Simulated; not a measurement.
# Hf2SiO6: one candidate of a structure search, part 3 of 3

Where does this trial cell of Hf2SiO6 go when cell and atoms are let free?

DFT PBE, scalar-relativistic, plane waves, PAW.

### Step 4. Full relaxation

The end of the coarse run is made exact in the group found at a tolerance of 0.06 Å and reduced to its primitive cell.

input.yaml

```yaml
crystal:
  lattice:
    - [-1.7493322548, 1.7493322548, 7.479381376]
    - [1.7493322548, -1.7493322548, 7.479381376]
    - [1.7493322548, 1.7493322548, -7.479381376]
  atoms:
    - { symbol: Hf, position: [0.6638831614, 0.6638831614, 0.0] }
    - { symbol: Hf, position: [0.3361168386, 0.3361168386, 0.0] }
    - { symbol: Si, position: [0.0, 0.0, 0.0] }
    - { symbol: O, position: [0.0769089865, 0.5769089865, 0.5] }
    - { symbol: O, position: [0.75, 0.25, 0.5] }
    - { symbol: O, position: [0.4230910135, 0.9230910135, 0.5] }
    - { symbol: O, position: [0.25, 0.75, 0.5] }
    - { symbol: O, position: [0.9230910135, 0.4230910135, 0.5] }
    - { symbol: O, position: [0.5769089865, 0.0769089865, 0.5] }
basis:
  ecutwfc: 420
kpoints:
  mp_grid: { grid: [14, 14, 14] }
hamiltonian:
  xc: pbe
scf:
  occupations: { method: gaussian, width: 0.02 }
output:
  forces: true
  stress: true
  eigenvalues: true
relax:
  adjacent_minimum: "off"
  f_tol: 0.01
  max_steps: 80
  cell: { stress_tol: 0.05 }
```

On the command line:

```
> dft run input.yaml --threads 1 --pin off --max-ram 2560MiB --backend cpu --events-out ev --progress --plain --runs-dir out
```

The program printed:

```text
Warning: RAYON_NUM_THREADS=1 ignored (pool sized by the plan → 1); use --threads N
basis.fft_grid_basis auto: the FFT boxes are laid along the combinations [[1, 0, 1], [0, 1, 1], [0, 0, 1]] of the cell's own vectors, 3.499, 3.499 and 7.878 Å long. The dense box has 24×24×54 points. Along the cell's own vectors, as sized, it would have 54×54×54, 5.06 times as many. Of the 16 symmetry operations that the crystal satisfies within crystal.symmetry.tolerance (time reversal apart; of a slab, those that keep its plane) the dense box along the cell's own vectors carries 16, and the one as laid loses 12 of those. basis.fft_grid_basis: typed keeps the cell's own vectors: state it where this run's energies or levels are differenced outside the engine with another run's, or held beside a run that keeps those vectors.
Engine: dft, x86_64-unknown-linux-gnu
Pseudopotentials: kind: paw
Pseudopotential: Hf, paw, valence charge 26, recommended cutoff 420 eV (normal), Hf.paw
Pseudopotential: Si, paw, valence charge 4, recommended cutoff 420 eV (normal), Si.paw
Pseudopotential: O, paw, valence charge 6, recommended cutoff 420 eV (normal), O.paw
Functional definition: PBE
  parameter kappa = 0.804
  parameter beta = 0.06672455060314922
  exchange = pbe_x(kappa = kappa, mu = beta*pi^2/3)
  correlation = pbe_c(beta = beta)
Crystal: 9 atoms, lattice volume = 91.553 Å³
Basis set: ecut = 420 eV, 1793 PW (Γ), FFT grids on a1+a3, a2+a3, a3, exchange–correlation on 48×48×108 points (8 copies of the dense FFT grid, shifted against one another)
Bands: 56, of which v1, the nominal top of the filled ones, is band 46 counted from 1 (45 counted from 0)
Symmetry: 16 space group operations
Space group: I4/mmm (ITA 139), of the structure as read, at distance tolerance 4.5e-5 Å
k-points: 244 of 2744
Non-local potential: Hf, projectors of the file, l = 0: 3, l = 1: 2, l = 2: 2, l = 3: 3
Non-local potential: Si, projectors of the file, l = 0: 2, l = 1: 2, l = 2: 2
Non-local potential: O, projectors of the file, l = 0: 2, l = 1: 2, l = 2: 1
PAW form: soft (Blöchl's): semilocal exchange-correlation on the pseudo side does not see the compensation charge
PAW one-centre angular grid: Hf, 590 points (default); XC on 64 Gauss nodes
PAW one-centre angular grid: Si, 110 points (default); XC on 64 Gauss nodes
PAW one-centre angular grid: O, 110 points (default); XC on 64 Gauss nodes
Initial density: superposition of atomic densities (neutral atoms: chi_scale 0, normalization atom), corrected by the library's trained network
Initial wavefunctions: pseudopotential atomic-orbital guess
Functional: x = pbe(κ = 0.804, μ = 0.2195149727645171), c = pbe(β = 0.06672455060314922)
SCF iter   1: F=—  HF=-35491.936269 eV  |F-HF|=—  |Δ(HF+E_count)|=         —  Δρ=5.62e-3  dr2=4.62e-2  ethr=1.77e-3  ⟨swp⟩=6.0  Hψ=46109  notcnv=0  defer=121
preconditioner: auto → Resta (q_TF=auto, 2.731 Å⁻¹)  ε∞=5.5  [insulator: Δε(μ)=0.464 eV  Ē_g=17.228 eV  σ=0.020 eV  W_gap=1.00  n_scr=34 (ndim 8)  ℏωp=36.4 eV  f_vac=0.042  D(μ)=0.00/eV (n_scr^D=0)  ε∞_Penn≈5.5]
SCF iter   2: F=—  HF=-35491.930210 eV  |F-HF|=—  |Δ(HF+E_count)|=   6.06e-3  Δρ=2.29e-3  dr2=5.95e-3  ethr=5.03e-5  ⟨swp⟩=2.1  Hψ=25131  notcnv=0  defer=1185
SCF iter   3: F=—  HF=-35491.930351 eV  |F-HF|=—  |Δ(HF+E_count)|=   1.41e-4  Δρ=1.10e-3  dr2=1.93e-3  ethr=6.47e-6  ⟨swp⟩=2.0  Hψ=17920  notcnv=0  defer=1185
SCF iter   4: F=—  HF=-35491.930643 eV  |F-HF|=—  |Δ(HF+E_count)|=   2.91e-4  Δρ=3.35e-4  dr2=1.30e-4  ethr=2.10e-6  ⟨swp⟩=2.0  Hψ=18126  notcnv=0  defer=1185
SCF iter   5: F=—  HF=-35491.930691 eV  |F-HF|=—  |Δ(HF+E_count)|=   4.84e-5  Δρ=1.49e-4  dr2=2.51e-5  ethr=1.41e-7  ⟨swp⟩=2.0  Hψ=22209  notcnv=0  defer=1185
SCF iter   6: F=—  HF=-35491.930524 eV  |F-HF|=—  |Δ(HF+E_count)|=   1.67e-4  Δρ=7.36e-5  dr2=4.57e-6  ethr=2.73e-8  ⟨swp⟩=2.0  Hψ=23594  notcnv=0  defer=1185
SCF iter   7: F=—  HF=-35491.930527 eV  |F-HF|=—  |Δ(HF+E_count)|=   2.93e-6  Δρ=3.99e-5  dr2=1.42e-6  ethr=4.97e-9  ⟨swp⟩=2.0  Hψ=23673  notcnv=0  defer=1185
SCF iter   8: F=-35491.930528 eV  HF=-35491.930528 eV  |F-HF|=7.96e-8  |Δ(HF+E_count)|=   7.94e-7  Δρ=1.12e-5  dr2=9.82e-8  ethr=1.09e-10  ⟨swp⟩=8.5  Hψ=67801  notcnv=0
SCF 1 converged in 8 iterations: F = -35491.930528 eV  dr2 = 9.82e-8
relax step   1: F+E_penalty+E_count = -35491.93052760 eV  Δ(F+E_penalty+E_count) = +0.000e0 eV  max|allowed force component| = 2.754e-3 eV/Å  Δτ_max = 0.0000 Å  P = +0.036 GPa  Ω = 91.553 Å³  (8 SCF iters, dr2 threshold 1.00e-7 eV, accepted)
Initial density: handed on by an earlier stage of this run
Initial wavefunctions: pseudopotential atomic-orbital guess (no wavefunctions were taken with the density)
iter 1 solved again at ethr=2.76e-8 eV; its pass at ethr=3.10e-3 eV (dr2=2.54e-5 eV) is discarded
SCF iter   1: F=—  HF=-35491.930709 eV  |F-HF|=—  |Δ(HF+E_count)|=         —  Δρ=1.18e-5  dr2=1.03e-7  ethr=2.76e-8  ⟨swp⟩=3.9  Hψ=88259  notcnv=0
preconditioner: auto → Resta (q_TF=auto, 2.731 Å⁻¹)  ε∞=5.5  [insulator: Δε(μ)=0.486 eV  Ē_g=17.240 eV  σ=0.020 eV  W_gap=1.00  n_scr=34 (ndim 8)  ℏωp=36.4 eV  f_vac=0.048  D(μ)=0.00/eV (n_scr^D=0)  ε∞_Penn≈5.5]
SCF iter   2: F=—  HF=-35491.930528 eV  |F-HF|=—  |Δ(HF+E_count)|=   1.82e-4  Δρ=7.50e-6  dr2=4.91e-8  ethr=1.12e-10  ⟨swp⟩=2.8  Hψ=26255  notcnv=0
SCF iter   3: F=—  HF=-35491.930528 eV  |F-HF|=—  |Δ(HF+E_count)|=   5.21e-8  Δρ=3.15e-6  dr2=1.20e-8  ethr=5.34e-11  ⟨swp⟩=2.0  Hψ=24283  notcnv=0
SCF iter   4: F=—  HF=-35491.930528 eV  |F-HF|=—  |Δ(HF+E_count)|=   9.62e-9  Δρ=1.51e-6  dr2=2.10e-9  ethr=1.31e-11  ⟨swp⟩=2.0  Hψ=22498  notcnv=0
SCF iter   5: F=—  HF=-35491.930528 eV  |F-HF|=—  |Δ(HF+E_count)|=   1.75e-9  Δρ=7.00e-7  dr2=5.52e-10  ethr=2.29e-12  ⟨swp⟩=2.0  Hψ=21916  notcnv=0
SCF iter   6: F=—  HF=-35491.930528 eV  |F-HF|=—  |Δ(HF+E_count)|=  4.95e-10  Δρ=4.60e-7  dr2=1.46e-10  ethr=1.00e-12  ⟨swp⟩=2.0  Hψ=24888  notcnv=0
SCF iter   7: F=-35491.930528 eV  HF=-35491.930528 eV  |F-HF|=0.00e0  |Δ(HF+E_count)|=  2.18e-11  Δρ=1.05e-7  dr2=1.30e-11  ethr=1.00e-12  ⟨swp⟩=4.1  Hψ=45615  notcnv=0
SCF 2 converged in 7 iterations: F = -35491.930528 eV  dr2 = 1.30e-11
relax step   2: F+E_penalty+E_count = -35491.93052763 eV  Δ(F+E_penalty+E_count) = -2.947e-8 eV  max|allowed force component| = 2.862e-3 eV/Å  Δτ_max = 0.0000 Å  P = +0.036 GPa  Ω = 91.553 Å³  stress off target by 4.27e-2 GPa  SCF on the basis re-selected at this cell (its energy is not comparable with the rows above)  (7 SCF iters)
basis re-selected at this cell: Δ(F+E_penalty+E_count) = -2.947e-8 eV, ΔP = +0.000 GPa vs the last step (what re-selecting the basis moved, of the pressure what is left beyond the Pulay correction that the steps carried, after the strain that the cell walked since its last selection, with what the two solves' SCF thresholds leave and, on support functions, any second-order correction that the steps lacked; it is no measure of the basis error at this ecutwfc). This SCF's stress stands 4.27e-2 GPa from its target on what of the cell is left free (relax.cell.stress_tol is 5.00e-2 GPa) and its largest allowed force component is 2.86e-3 eV/Å (relax.f_tol is 1.00e-2 eV/Å): within both
SCF converged after 7 iterations
Free energy (F): -35491.930528 eV
Harris-Foulkes:  -35491.930528 eV  (|F-HF|=0.00e0)
Internal energy: -35491.930528 eV  (E = F + TS)
E sigma→0 (E₀):  -35491.930528 eV
Fermi energy:    14.538587 eV
--- Per-component energies (eV) ---
  E_band       = 70.523954
  E_kinetic    = 1941.505787
  E_local      = -14172.732800  (includes V_loc(G=0)·N_el)
  E_nonlocal   = -2178.172185
  E_hartree    = 6495.920025
  E_xc         = -1099.286248
  E_vxc        = -1146.622353  (∫ρ·V_xc dr)
  E_paw        = -15314.570297  (= ΣΔE_a)
  E_vpaw       = 2634.690625  (= ΣTr[D̂ρ^β])
  E_aug_tail   = 0.014756  (compensation charges beyond the density's cutoff)
  E_ewald      = -11164.609566
  E_smearing   = -0.000000  (= −TS)
  E_closure    = 0.000000  (closes the sum)
  Σ components = -35491.930528   (vs F -35491.930528, Δ=0.00e0)
--- Forces (eV/Å), atoms counted from 1 ---
  atom   1  Hf     0.00000000    -0.00000000    -0.00286173
  atom   2  Hf     0.00000000    -0.00000000     0.00286173
  atom   3  Si    -0.00000000     0.00000000     0.00000000
  atom   4  O      0.00000000     0.00000000    -0.00268853
  atom   5  O      0.00000000     0.00000000     0.00000000
  atom   6  O     -0.00000000     0.00000000     0.00268853
  atom   7  O      0.00000000     0.00000000     0.00000000
  atom   8  O      0.00000000     0.00000000     0.00268853
  atom   9  O     -0.00000000     0.00000000    -0.00268853
  max |Σ_I F_I| component: 2.82e-18 eV/Å
--- Stress (GPa, compression-positive) ---
        0.032662       0.000000      -0.000000
        0.000000       0.032662       0.000000
        0.000000       0.000000       0.042681
  P = ⅓ Tr σ = 0.0360 GPa (0.360 kbar)
--- Band table (eV; the first three rows and the last of 244) ---
  k-point 0: bands = ["-46.8355", "-46.8250", "-15.7866", "-15.5118", "-15.5118", "-15.5007", "-15.4462", "-15.4462", "-5.4063", "-3.7926", "-3.6314", "-2.7204", "-2.6023", "-1.6515", "3.2858", "3.2858", "3.3028", "3.3028", "3.3087", "3.3267", "3.3267", "3.3335", "3.3352", "3.3482", "3.3482", "3.3496", "3.3503", "3.5142", "7.4862", "8.4871", "8.4871", "8.4919", "8.7923", "8.7923", "8.8822", "10.3793", "10.3793", "12.4925", "12.4925", "12.5057", "12.7535", "13.2976", "13.4732", "13.4732", "13.6391", "13.6391", "14.7812", "17.8625", "18.5041", "18.5465", "19.2792", "19.8313", "21.3952", "21.5850", "21.5850", "22.0723"]
  k-point 1: bands = ["-46.8346", "-46.8246", "-15.7757", "-15.5451", "-15.5299", "-15.4755", "-15.4656", "-15.4579", "-5.3184", "-3.7418", "-3.6144", "-2.7209", "-2.6579", "-1.7208", "3.2864", "3.2873", "3.3026", "3.3054", "3.3100", "3.3263", "3.3269", "3.3318", "3.3350", "3.3452", "3.3486", "3.3492", "3.3493", "3.4965", "7.4909", "8.3702", "8.5206", "8.5431", "8.8856", "9.0085", "9.0883", "10.1769", "10.4921", "12.2039", "12.2176", "12.7495", "12.7758", "12.9953", "13.1041", "13.4858", "13.4984", "13.6602", "15.1821", "18.0504", "18.4989", "18.7646", "19.2651", "20.1002", "21.3473", "21.6199", "21.7073", "22.0520"]
  k-point 2: bands = ["-46.8320", "-46.8235", "-15.7481", "-15.5856", "-15.5802", "-15.5159", "-15.4906", "-15.4575", "-5.0687", "-3.5956", "-3.5635", "-2.8080", "-2.7264", "-1.9027", "3.2886", "3.2913", "3.3021", "3.3119", "3.3128", "3.3261", "3.3262", "3.3280", "3.3366", "3.3378", "3.3459", "3.3464", "3.3502", "3.4546", "7.3772", "8.1787", "8.6446", "8.6863", "9.1454", "9.6062", "9.6501", "9.6683", "10.8222", "11.5438", "11.9063", "12.0388", "12.3270", "12.8524", "12.9925", "13.4553", "13.5027", "13.7101", "15.9600", "18.4009", "18.5049", "19.1610", "19.2157", "20.7803", "21.0834", "21.7072", "22.0072", "22.0208"]
  k-point 243: bands = ["-46.8355", "-46.8250", "-15.7808", "-15.5120", "-15.5120", "-15.5073", "-15.4460", "-15.4460", "-5.0942", "-4.6470", "-3.0485", "-2.9217", "-2.2063", "-1.8579", "3.2861", "3.2861", "3.2986", "3.3025", "3.3025", "3.3255", "3.3255", "3.3353", "3.3496", "3.3497", "3.3497", "3.3570", "3.3665", "3.4827", "6.6218", "8.2229", "8.2229", "9.5672", "9.5672", "9.7218", "9.7218", "9.7373", "10.3853", "10.4805", "11.4557", "12.9578", "12.9578", "13.0875", "13.0875", "13.7162", "13.7162", "14.2730", "15.4120", "17.8952", "18.4673", "18.5270", "19.2460", "19.5326", "21.4602", "21.7274", "21.7274", "22.4135"]
--- Relaxed structure (1 steps of the walk, 1 accepted, 1 SCFs on fresh bases) ---
  F+E_penalty+E_count = -35491.93052763 eV   max|allowed force component| = 2.862e-3 eV/Å   (the final SCF, on the basis selected at the relaxed cell)
  cell:  # Å, volume = 91.5525 Å³
    - [-1.7493322548, 1.7493322548, 7.479381376]
    - [1.7493322548, -1.7493322548, 7.479381376]
    - [1.7493322548, 1.7493322548, -7.479381376]
  atoms:
    - { symbol: Hf, position: [0.6638831613999999, 0.6638831613999999, 0.0] }
    - { symbol: Hf, position: [0.3361168386, 0.3361168386, 0.0] }
    - { symbol: Si, position: [0.0, 0.0, 0.0] }
    - { symbol: O, position: [0.0769089865, 0.5769089865, 0.5] }
    - { symbol: O, position: [0.75, 0.25, 0.5] }
    - { symbol: O, position: [0.42309101349999995, 0.9230910135, 0.49999999999999994] }
    - { symbol: O, position: [0.25, 0.75, 0.5] }
    - { symbol: O, position: [0.9230910135, 0.42309101349999995, 0.49999999999999994] }
    - { symbol: O, position: [0.5769089865, 0.0769089865, 0.5] }
```

It took 3.2 min on 1 thread of Intel Xeon at 2.70GHz, shared host; peak memory 1 GiB.

Relaxation path:

| step | E - E(step 1) (eV/cell) | largest force component (eV/Å) | pressure (GPa) | volume (Å³) |
| --- | --- | --- | --- | --- |
| 1 | 0.0000 | 0.0028 | 0.04 | 91.55 |
| 2 | 0.0000 | 0.0029 | 0.04 | 91.55 |

Step 1 is the start. Step 2 repeats the geometry before it on a plane-wave basis chosen anew for that cell, so its energy need not be comparable with the rows above.

Lengths and angles in the start's conventional setting:

|  | before | after | change |
| --- | --- | --- | --- |
| a (Å) | 3.499 | 3.499 | 0.0 % |
| b (Å) | 3.499 | 3.499 | 0.0 % |
| c (Å) | 14.959 | 14.959 | 0.0 % |
| volume (Å³/atom) | 10.17 | 10.17 | 0.0 % |
| shortest distance (Å) | 2.094 | 2.094 | 0.0 % |
| space group (0.01 Å) | I4/mmm | I4/mmm | same |

The run keeps the 16 symmetry operations of the start, so it could not have lowered the symmetry.

### Step 5. The same system, input altered

input.yaml, as its differences from that of step 4:

```diff
@@ -22,11 +22,7 @@
 scf:
-  occupations: { method: gaussian, width: 0.02 }
+  occupations: { method: fixed }
+  max_iter: 60
 output:
   forces: true
+  eigenvalues: true
   stress: true
-  eigenvalues: true
-relax:
-  adjacent_minimum: "off"
-  f_tol: 0.01
-  max_steps: 80
-  cell: { stress_tol: 0.05 }
```

On the command line:

```
> dft run input.yaml --threads 1 --pin off --max-ram 2560MiB --backend cpu --events-out ev --progress --plain --runs-dir out
```

The program printed, cut to the lines that bear on the results:

```text
Warning: RAYON_NUM_THREADS=1 ignored (pool sized by the plan → 1); use --threads N
[...]
[... 5 set-up lines as earlier in the session ...]
[...]
Crystal: 9 atoms, lattice volume = 91.553 Å³
[...]
  atom   5  O     -0.00000000     0.00000000     0.00000000
  atom   6  O      0.00000000    -0.00000000     0.00271389
  atom   7  O     -0.00000000     0.00000000     0.00000000
  atom   8  O      0.00000000    -0.00000000     0.00271389
[...]
--- Stress (GPa, compression-positive) ---
        0.032725      -0.000000       0.000000
       -0.000000       0.032725       0.000000
        0.000000      -0.000000       0.042321
  P = ⅓ Tr σ = 0.0359 GPa (0.359 kbar)
--- Band table (eV; the first three rows and the last of 244) ---
[...]
```

Wall time 89 s (1 thread of Intel Xeon at 2.70GHz, shared host); peak memory 0.98 GiB.

### Step 6. Can this result be trusted?

The program finished normally. That alone doesn't make the input a sound one.

Fixed occupations are right only where a gap separates filled from empty bands at every k-point. This system has one (0.49 eV on the mesh), so they are sound here.

The occupations need no remedy; a run with other occupations serves as a check.

| run | ending | energy change | pressure (GPa) | gap (eV) | force (eV/Å) | cycles | time |
| --- | --- | --- | --- | --- | --- | --- | --- |
| step 4 | converged | 0 | 0.0 | 0.49 | 0.00 | - | 3.2 min |
| altered | converged | 0.0 meV/atom (σ→0) | 0.0 | 0.49 | 0.00 | 8 | 89 s |

The changed input (smearing) leaves the energy the same to the digits printed.

### Step 7. Results

What follows sums up all 3 parts. Changes of volume or cell count from the first structure of part 1.

```
                                                              quantity                                                                       value
                                symmetry at the end (tolerance 0.02 Å)                                                space group I4/mmm (No. 139)
                                                     conventional cell  a = 3.499 Å, b = 3.499 Å, c = 14.959 Å, α = 90.00°, β = 90.00°, γ = 90.00°
                                                                volume                                                               10.17 Å³/atom
energy over the elements (uncorrected; H, N, O, F and Cl as molecules)                                                               -2.62 eV/atom
                                                       gap on the mesh                                                                     0.49 eV
```

What this shows: The space group I4/mmm (No. 139) is kept, and the volume per atom shrinks by 15.9 % from the first guess. A negative formation energy is needed for stability but isn't enough; other structures and compounds were not set against it here. No finished test with a distortion of lower symmetry is shown, so the end may be a saddle point. Spin-orbit coupling is left out, which matters for the bands of Hf.
